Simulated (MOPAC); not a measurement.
# PM6 run of C3H8Si (SMILES CC(C)[SiH])

Aim: the adiabatic ionisation energy of C3H8Si at PM6, from 2 runs. 

The results are computed with MOPAC 23.2.5.

2 further runs of the same task are left out: 2 set aside as unsound or not needed.

**1. The structure to begin with**

The species is C3H8Si (12 atoms), meant as a singlet with charge 0. As SMILES, `CC(C)[SiH]`. All atoms were displaced at random from a relaxed shape. The run starts from this shape.

Bond lengths: C1–C2 1.513 Å, C2–C3 1.536 Å, C2–Si4 1.902 Å, C1–H5 1.088 Å, C1–H6 1.061 Å, C1–H7 1.103 Å, C2–H8 1.102 Å, C3–H9 1.072 Å, C3–H10 1.149 Å, C3–H11 1.091 Å, Si4–H12 1.532 Å. Some angles: C1–C2–C3 114.3°, C1–C2–Si4 122.5°, C3–C2–Si4 84.8°, C1–C2–H8 110.0°, C3–C2–H8 110.9°, Si4–C2–H8 112.0°, C2–C1–H5 112.4°, C2–C1–H6 110.8°, C2–C1–H7 111.9°, C2–C3–H9 112.3°.

**2. A geometry optimisation at PM6**

Input file mol.mop:

```
DISP CHARGE=0 PRECISE CYCLES=300 GNORM=0.05 SINGLET GRADIENTS PM6 THREADS=1 AUX(PRECISION=6)
optimise of C3H8Si
CC(C)[SiH]
C     -0.263487 +1     0.908191 +1    -1.056629 +1
C      0.093024 +1    -0.430936 +1    -0.448900 +1
C      0.792760 +1    -0.339643 +1     0.915946 +1
Si    -1.177582 +1    -1.507186 +1     0.469733 +1
H     -0.844927 +1     0.806145 +1    -1.970965 +1
H     -0.832293 +1     1.490941 +1    -0.377051 +1
H      0.634246 +1     1.485658 +1    -1.332570 +1
H      0.694041 +1    -1.019472 +1    -1.160767 +1
H      0.758325 +1     0.650158 +1     1.325614 +1
H      0.291168 +1    -1.003716 +1     1.708700 +1
H      1.805187 +1    -0.745627 +1     0.919991 +1
H     -1.865958 +1    -0.276460 +1     1.068714 +1
```

On the command line:

```console
$ mopac mol.mop
```

mol.out:

```text
MOPAC v23.2.5
PM6 CALCULATION RESULTS

 *  PM6        - The PM6 Hamiltonian to be used
 *  SINGLET    - SPIN STATE DEFINED AS A SINGLET
 *
 *
 *
 *                 CHARGE ON SYSTEM = 0
 *
 *
 *
 *  PRECISE    - TIGHTER CRITERIA TO BE USED
 *  THREADS=1  - MULTI-THREADING NOT USED
 *  CYCLES=    - DO A MAXIMUM OF 300 STEPS
 *  GNORM      - EXIT WHEN GRADIENT NORM DROPS BELOW 0.050
 *  AUX        - OUTPUT AUXILIARY INFORMATION
 *  GRADIENTS  - ALL GRADIENTS TO BE PRINTED
 *  DISP       - PRINT DISPERSION AND HYDROGEN BOND ENERGIES
DISP CHARGE=0 PRECISE CYCLES=300 GNORM=0.05 SINGLET GRADIENTS PM6 THREADS=1 AUX(PRECISION=6)
 optimise of C3H8Si
 CC(C)[SiH]
   ATOM   CHEMICAL          X               Y               Z
  NUMBER   SYMBOL      (ANGSTROMS)     (ANGSTROMS)     (ANGSTROMS)

     1       C         -0.26348700  *   0.90819100  *  -1.05662900  *
     2       C          0.09302400  *  -0.43093600  *  -0.44890000  *
     3       C          0.79276000  *  -0.33964300  *   0.91594600  *
     4      Si         -1.17758200  *  -1.50718600  *   0.46973300  *
     5       H         -0.84492700  *   0.80614500  *  -1.97096500  *
     6       H         -0.83229300  *   1.49094100  *  -0.37705100  *
     7       H          0.63424600  *   1.48565800  *  -1.33257000  *
     8       H          0.69404100  *  -1.01947200  *  -1.16076700  *
     9       H          0.75832500  *   0.65015800  *   1.32561400  *
    10       H          0.29116800  *  -1.00371600  *   1.70870000  *
    11       H          1.80518700  *  -0.74562700  *   0.91999100  *
    12       H         -1.86595800  *  -0.27646000  *   1.06871400  *

          CARTESIAN COORDINATES

    NO.       ATOM           X           Y           Z

     1         C         -0.2635      0.9082     -1.0566
     2         C          0.0930     -0.4309     -0.4489
     3         C          0.7928     -0.3396      0.9159
     4        Si         -1.1776     -1.5072      0.4697
     5         H         -0.8449      0.8061     -1.9710
     6         H         -0.8323      1.4909     -0.3771
     7         H          0.6342      1.4857     -1.3326
     8         H          0.6940     -1.0195     -1.1608
     9         H          0.7583      0.6502      1.3256
    10         H          0.2912     -1.0037      1.7087
    11         H          1.8052     -0.7456      0.9200
    12         H         -1.8660     -0.2765      1.0687

           Empirical Formula: C3 H8 Si  =    12 atoms

      MOLECULAR POINT GROUP   :   C1

 SINGLET STATE CALCULATION

      RHF CALCULATION, NO. OF DOUBLY OCCUPIED LEVELS = 12

          Geometry optimization using EF

          DIAGONAL MATRIX USED AS START HESSIAN

 CYCLE:     1 TIME:   0.004 TIME LEFT:  2.00D  GRAD.:    55.357 HEAT:  52.25571
 CYCLE:     2 TIME:   0.008 TIME LEFT:  2.00D  GRAD.:    39.988 HEAT:  50.69177
 CYCLE:     3 TIME:   0.004 TIME LEFT:  2.00D  GRAD.:    33.593 HEAT:  49.98413
 CYCLE:     4 TIME:   0.004 TIME LEFT:  2.00D  GRAD.:    44.518 HEAT:  49.65551
 CYCLE:     5 TIME:   0.004 TIME LEFT:  2.00D  GRAD.:    39.788 HEAT:  49.06856
 CYCLE:     6 TIME:   0.000 TIME LEFT:  2.00D  GRAD.:    46.914 HEAT:  48.82675
 CYCLE:     7 TIME:   0.004 TIME LEFT:  2.00D  GRAD.:    31.508 HEAT:  48.15157
 CYCLE:     8 TIME:   0.004 TIME LEFT:  2.00D  GRAD.:    15.846 HEAT:  47.70987
 CYCLE:     9 TIME:   0.004 TIME LEFT:  2.00D  GRAD.:    13.728 HEAT:  47.43682
 CYCLE:    10 TIME:   0.004 TIME LEFT:  2.00D  GRAD.:    14.873 HEAT:  47.17934
 CYCLE:    11 TIME:   0.000 TIME LEFT:  2.00D  GRAD.:    11.467 HEAT:  46.98500
 CYCLE:    12 TIME:   0.004 TIME LEFT:  2.00D  GRAD.:     9.775 HEAT:  46.83320
 CYCLE:    13 TIME:   0.004 TIME LEFT:  2.00D  GRAD.:    10.138 HEAT:  46.67799
 CYCLE:    14 TIME:   0.000 TIME LEFT:  2.00D  GRAD.:     9.260 HEAT:  46.44642
 CYCLE:    15 TIME:   0.004 TIME LEFT:  2.00D  GRAD.:     5.430 HEAT:  46.35204
 CYCLE:    16 TIME:   0.004 TIME LEFT:  2.00D  GRAD.:     4.507 HEAT:  46.30377
 CYCLE:    17 TIME:   0.000 TIME LEFT:  2.00D  GRAD.:     3.712 HEAT:  46.26301
 CYCLE:    18 TIME:   0.004 TIME LEFT:  2.00D  GRAD.:     3.129 HEAT:  46.23609
 CYCLE:    19 TIME:   0.004 TIME LEFT:  2.00D  GRAD.:     2.389 HEAT:  46.21481
 CYCLE:    20 TIME:   0.000 TIME LEFT:  2.00D  GRAD.:     1.798 HEAT:  46.20321
 CYCLE:    21 TIME:   0.004 TIME LEFT:  2.00D  GRAD.:     1.390 HEAT:  46.19662
 CYCLE:    22 TIME:   0.004 TIME LEFT:  2.00D  GRAD.:     1.153 HEAT:  46.19270
 CYCLE:    23 TIME:   0.004 TIME LEFT:  2.00D  GRAD.:     0.961 HEAT:  46.18986
 CYCLE:    24 TIME:   0.004 TIME LEFT:  2.00D  GRAD.:     0.751 HEAT:  46.18791
 CYCLE:    25 TIME:   0.000 TIME LEFT:  2.00D  GRAD.:     0.561 HEAT:  46.18667
 CYCLE:    26 TIME:   0.004 TIME LEFT:  2.00D  GRAD.:     0.483 HEAT:  46.18590
 CYCLE:    27 TIME:   0.004 TIME LEFT:  2.00D  GRAD.:     0.493 HEAT:  46.18525
 CYCLE:    28 TIME:   0.000 TIME LEFT:  2.00D  GRAD.:     0.532 HEAT:  46.18449
 CYCLE:    29 TIME:   0.004 TIME LEFT:  2.00D  GRAD.:     0.532 HEAT:  46.18361
 CYCLE:    30 TIME:   0.004 TIME LEFT:  2.00D  GRAD.:     0.473 HEAT:  46.18279
 CYCLE:    31 TIME:   0.000 TIME LEFT:  2.00D  GRAD.:     0.412 HEAT:  46.18222
 CYCLE:    32 TIME:   0.004 TIME LEFT:  2.00D  GRAD.:     0.386 HEAT:  46.18181
 CYCLE:    33 TIME:   0.004 TIME LEFT:  2.00D  GRAD.:     0.378 HEAT:  46.18143
 CYCLE:    34 TIME:   0.004 TIME LEFT:  2.00D  GRAD.:     0.386 HEAT:  46.18100
 CYCLE:    35 TIME:   0.000 TIME LEFT:  2.00D  GRAD.:     0.422 HEAT:  46.18052
 CYCLE:    36 TIME:   0.004 TIME LEFT:  2.00D  GRAD.:     0.482 HEAT:  46.17999
 CYCLE:    37 TIME:   0.004 TIME LEFT:  2.00D  GRAD.:     0.555 HEAT:  46.17932
 CYCLE:    38 TIME:   0.004 TIME LEFT:  2.00D  GRAD.:     0.688 HEAT:  46.17825
 CYCLE:    39 TIME:   0.000 TIME LEFT:  2.00D  GRAD.:     0.682 HEAT:  46.17738
 CYCLE:    40 TIME:   0.004 TIME LEFT:  2.00D  GRAD.:     0.733 HEAT:  46.17541
 CYCLE:    41 TIME:   0.004 TIME LEFT:  2.00D  GRAD.:     0.549 HEAT:  46.17474
 CYCLE:    42 TIME:   0.004 TIME LEFT:  2.00D  GRAD.:     0.606 HEAT:  46.17364
 CYCLE:    43 TIME:   0.000 TIME LEFT:  2.00D  GRAD.:     0.399 HEAT:  46.17323
 CYCLE:    44 TIME:   0.004 TIME LEFT:  2.00D  GRAD.:     0.348 HEAT:  46.17261
 CYCLE:    45 TIME:   0.004 TIME LEFT:  2.00D  GRAD.:     0.430 HEAT:  46.17206
 CYCLE:    46 TIME:   0.000 TIME LEFT:  2.00D  GRAD.:     0.640 HEAT:  46.17106
 CYCLE:    47 TIME:   0.004 TIME LEFT:  2.00D  GRAD.:     0.586 HEAT:  46.17038
 CYCLE:    48 TIME:   0.004 TIME LEFT:  2.00D  GRAD.:     0.673 HEAT:  46.16815
 CYCLE:    49 TIME:   0.004 TIME LEFT:  2.00D  GRAD.:     0.458 HEAT:  46.16736
 CYCLE:    50 TIME:   0.000 TIME LEFT:  2.00D  GRAD.:     0.430 HEAT:  46.16672
 CYCLE:    51 TIME:   0.004 TIME LEFT:  2.00D  GRAD.:     0.135 HEAT:  46.16644
 CYCLE:    52 TIME:   0.004 TIME LEFT:  2.00D  GRAD.:     0.080 HEAT:  46.16641
 CYCLE:    53 TIME:   0.004 TIME LEFT:  2.00D  GRAD.:     0.105 HEAT:  46.16639
 CYCLE:    54 TIME:   0.000 TIME LEFT:  2.00D  GRAD.:     0.065 HEAT:  46.16638
 CYCLE:    55 TIME:   0.004 TIME LEFT:  2.00D  GRAD.:     0.079 HEAT:  46.16638
 CYCLE:    56 TIME:   0.004 TIME LEFT:  2.00D  GRAD.:     0.017 HEAT:  46.16638

     GRADIENT =  0.01661 IS LESS THAN CUTOFF =  0.05000

 -------------------------------------------------------------------------------
 DISP CHARGE=0 PRECISE CYCLES=300 GNORM=0.05 SINGLET GRADIENTS PM6 THREADS=1 AUX(PRECISION=6)
 optimise of C3H8Si
 CC(C)[SiH]

     GEOMETRY OPTIMISED USING EIGENVECTOR FOLLOWING (EF).
     SCF FIELD WAS ACHIEVED

                              PM6 CALCULATION

          FINAL HEAT OF FORMATION =         46.16638 KCAL/MOL =     193.16012 KJ/MOL

          TOTAL ENERGY            =     -12614.42570 KCAL/MOL = ELECTRONIC ENERGY + CORE-CORE REPULSION
          ENERGY OF ATOMS         =      12660.59208 KCAL/MOL
                              SUM =         46.16638 KCAL/MOL
          DISPERSION ENERGY       =          0.00000 KCAL/MOL
                              SUM =         46.16638 KCAL/MOL = FINAL HEAT OF FORMATION

          TOTAL ENERGY            =       -547.01327 EV
          ELECTRONIC ENERGY       =      -2038.59293 EV
          CORE-CORE REPULSION     =       1491.57966 EV
          COSMO AREA              =        127.88 SQUARE ANGSTROMS
          COSMO VOLUME            =        122.00 CUBIC ANGSTROMS

          GRADIENT NORM           =          0.01661          =       0.00479 PER ATOM
          IONIZATION POTENTIAL    =          7.449679 EV
          HOMO LUMO ENERGIES (EV) =         -7.450 -1.420
          NO. OF FILLED LEVELS    =         12
          MOLECULAR WEIGHT        =         72.1817         POINT GROUP:  C1

          MOLECULAR DIMENSIONS (Angstroms)

            Atom       Atom       Distance
            H    10    H     5     4.33788
            H    12    H    11     4.07462
            H     9    H     8     2.65156

          SCF CALCULATIONS        =         59

          WALL-CLOCK TIME         =      0.176 SECONDS
          COMPUTATION TIME        =      0.171 SECONDS

       FINAL  POINT  AND  DERIVATIVES

   PARAMETER     ATOM    TYPE            VALUE        GRADIENT
      1          1  C    CARTESIAN X    -0.230158     -0.000587  KCAL/ANGSTROM
      2          1  C    CARTESIAN Y     0.893173      0.000972  KCAL/ANGSTROM
      3          1  C    CARTESIAN Z    -1.042517      0.000811  KCAL/ANGSTROM
      4          2  C    CARTESIAN X     0.084025      0.000492  KCAL/ANGSTROM
      5          2  C    CARTESIAN Y    -0.441643      0.001050  KCAL/ANGSTROM
      6          2  C    CARTESIAN Z    -0.390489      0.000468  KCAL/ANGSTROM
      7          3  C    CARTESIAN X     0.888838      0.001588  KCAL/ANGSTROM
      8          3  C    CARTESIAN Y    -0.310199      0.001671  KCAL/ANGSTROM
      9          3  C    CARTESIAN Z     0.923641      0.000356  KCAL/ANGSTROM
     10          4 Si    CARTESIAN X    -1.294902      0.001341  KCAL/ANGSTROM
     11          4 Si    CARTESIAN Y    -1.506301     -0.001101  KCAL/ANGSTROM
     12          4 Si    CARTESIAN Z     0.434237     -0.003008  KCAL/ANGSTROM
     13          5  H    CARTESIAN X    -0.810403     -0.008951  KCAL/ANGSTROM
     14          5  H    CARTESIAN Y     0.762029     -0.000038  KCAL/ANGSTROM
     15          5  H    CARTESIAN Z    -1.964396      0.001681  KCAL/ANGSTROM
     16          6  H    CARTESIAN X    -0.804198      0.008578  KCAL/ANGSTROM
     17          6  H    CARTESIAN Y     1.559603      0.003455  KCAL/ANGSTROM
     18          6  H    CARTESIAN Z    -0.386752      0.000761  KCAL/ANGSTROM
     19          7  H    CARTESIAN X     0.691019     -0.001010  KCAL/ANGSTROM
     20          7  H    CARTESIAN Y     1.426666     -0.002955  KCAL/ANGSTROM
     21          7  H    CARTESIAN Z    -1.314023     -0.001653  KCAL/ANGSTROM
     22          8  H    CARTESIAN X     0.665699      0.003112  KCAL/ANGSTROM
     23          8  H    CARTESIAN Y    -1.061974     -0.000912  KCAL/ANGSTROM
     24          8  H    CARTESIAN Z    -1.119815      0.001601  KCAL/ANGSTROM
     25          9  H    CARTESIAN X     0.812429     -0.004013  KCAL/ANGSTROM
     26          9  H    CARTESIAN Y     0.700577      0.003101  KCAL/ANGSTROM
     27          9  H    CARTESIAN Z     1.349336     -0.001350  KCAL/ANGSTROM
     28         10  H    CARTESIAN X     0.584998     -0.003065  KCAL/ANGSTROM
     29         10  H    CARTESIAN Y    -1.034638     -0.001578  KCAL/ANGSTROM
     30         10  H    CARTESIAN Z     1.729122      0.001240  KCAL/ANGSTROM
     31         11  H    CARTESIAN X     1.956631      0.003034  KCAL/ANGSTROM
     32         11  H    CARTESIAN Y    -0.498264     -0.002626  KCAL/ANGSTROM
     33         11  H    CARTESIAN Z     0.746592      0.000352  KCAL/ANGSTROM
     34         12  H    CARTESIAN X    -2.252741     -0.000519  KCAL/ANGSTROM
     35         12  H    CARTESIAN Y    -0.483885     -0.001039  KCAL/ANGSTROM
     36         12  H    CARTESIAN Z     1.052059     -0.001259  KCAL/ANGSTROM

   ATOM   CHEMICAL          X               Y               Z
  NUMBER   SYMBOL      (ANGSTROMS)     (ANGSTROMS)     (ANGSTROMS)

     1       C         -0.23015833  *   0.89317325  *  -1.04251676  *
     2       C          0.08402512  *  -0.44164319  *  -0.39048934  *
     3       C          0.88883789  *  -0.31019879  *   0.92364129  *
     4      Si         -1.29490152  *  -1.50630061  *   0.43423673  *
     5       H         -0.81040304  *   0.76202898  *  -1.96439575  *
     6       H         -0.80419814  *   1.55960273  *  -0.38675237  *
     7       H          0.69101868  *   1.42666602  *  -1.31402316  *
     8       H          0.66569943  *  -1.06197400  *  -1.11981544  *
     9       H          0.81242918  *   0.70057691  *   1.34933612  *
    10       H          0.58499812  *  -1.03463760  *   1.72912228  *
    11       H          1.95663069  *  -0.49826371  *   0.74659185  *
    12       H         -2.25274065  *  -0.48388532  *   1.05205934  *

                             CARTESIAN COORDINATES

   1    C       -0.230158328     0.893173254    -1.042516761
   2    C        0.084025120    -0.441643194    -0.390489345
   3    C        0.888837889    -0.310198790     0.923641286
   4   Si       -1.294901523    -1.506300607     0.434236734
   5    H       -0.810403042     0.762028978    -1.964395751
   6    H       -0.804198142     1.559602728    -0.386752367
   7    H        0.691018684     1.426666016    -1.314023164
   8    H        0.665699430    -1.061974005    -1.119815436
   9    H        0.812429177     0.700576908     1.349336117
  10    H        0.584998123    -1.034637599     1.729122282
  11    H        1.956630694    -0.498263707     0.746591853
  12    H       -2.252740645    -0.483885324     1.052059343

           Empirical Formula: C3 H8 Si  =    12 atoms

      MOLECULAR POINT GROUP   :   C1

                  EIGENVALUES
 -28.19840 -24.44960 -20.05378 -16.94314 -15.33661 -14.05836 -13.67254 -13.43516
 -12.30277 -11.90490  -9.95621  -7.44968  -1.41983   0.25670   1.20439   2.29309
   2.54510   2.63837   3.52345   4.19423   4.56559   4.86966   5.13973   5.57291
   5.93766   5.97758   6.36643   6.42008   6.93343

              NET ATOMIC CHARGES AND DIPOLE CONTRIBUTIONS

  ATOM NO.   TYPE          CHARGE      No. of ELECS.   s-Pop       p-Pop       d-Pop
    1          C          -0.425004        4.4250     1.07636     3.34865
    2          C          -0.313685        4.3137     1.08783     3.22586
    3          C          -0.436785        4.4368     1.07285     3.36393
    4         Si           0.127855        3.8721     1.76178     1.84474     0.26563
    5          H           0.140281        0.8597     0.85972
    6          H           0.143704        0.8563     0.85630
    7          H           0.141147        0.8589     0.85885
    8          H           0.156305        0.8437     0.84369
    9          H           0.161188        0.8388     0.83881
   10          H           0.149592        0.8504     0.85041
   11          H           0.159506        0.8405     0.84049
   12          H          -0.004103        1.0041     1.00410
 DIPOLE           X         Y         Z       TOTAL
 POINT-CHG.     0.143    -0.245     0.562     0.629
 HYBRID         0.622     1.710    -0.258     1.838
 SUM            0.765     1.465     0.304     1.680

          ATOMIC ORBITAL ELECTRON POPULATIONS

     Atom    s        px        py        pz      x^2-y^2     xz        z^2       yz        xy
    1  C   1.07636   1.15603   1.05806   1.13456
    2  C   1.08783   1.17751   1.05091   0.99743
    3  C   1.07285   1.12907   1.15255   1.08232
    4 Si   1.76178   0.43268   1.10414   0.30792   0.01915   0.08929   0.01326   0.04720   0.09673
    5  H   0.85972
    6  H   0.85630
    7  H   0.85885
    8  H   0.84369
    9  H   0.83881
   10  H   0.85041
   11  H   0.84049
   12  H   1.00410

 *                    *
 * JOB ENDED NORMALLY *
 *                    *

 TOTAL JOB TIME:             0.18 SECONDS

 == MOPAC DONE ==
```

Wall time 0.2 s (1 thread of Arm Neoverse V1, shared host).

Step by step:

```
step  energy from the first frame kept (eV)  largest force (eV/Å)
   0                                 0.0000                1.0555
   3                                -0.1128                1.2396
   6                                -0.1780                0.8440
   9                                -0.2201                0.3493
  12                                -0.2419                0.2275
  15                                -0.2581                0.0847
  18                                -0.2620                0.0525
  21                                -0.2629                0.0227
  24                                -0.2632                0.0095
  27                                -0.2633                0.0101
  30                                -0.2634                0.0085
  33                                -0.2634                0.0079
  36                                -0.2635                0.0097
  39                                -0.2637                0.0159
  42                                -0.2638                0.0092
  45                                -0.2639                0.0115
  48                                -0.2640                0.0096
  51                                -0.2641                0.0015
  54                                -0.2641                0.0018
  55                                -0.2641                0.0004
```

After the run. Bond lengths: C1–C2 1.518 Å, C2–C3 1.547 Å, C2–Si4 1.927 Å, C1–H5 1.097 Å, C1–H6 1.097 Å, C1–H7 1.099 Å, C2–H8 1.120 Å, C3–H9 1.099 Å, C3–H10 1.125 Å, C3–H11 1.099 Å, Si4–H12 1.531 Å. Some angles: C1–C2–C3 113.4°, C1–C2–Si4 121.4°, C3–C2–Si4 93.2°, C1–C2–H8 108.3°, C3–C2–H8 109.3°, Si4–C2–H8 110.1°, C2–C1–H5 111.4°, C2–C1–H6 112.7°, C2–C1–H7 111.1°, C2–C3–H9 111.8°.

(Continued in part 2 of 2.)
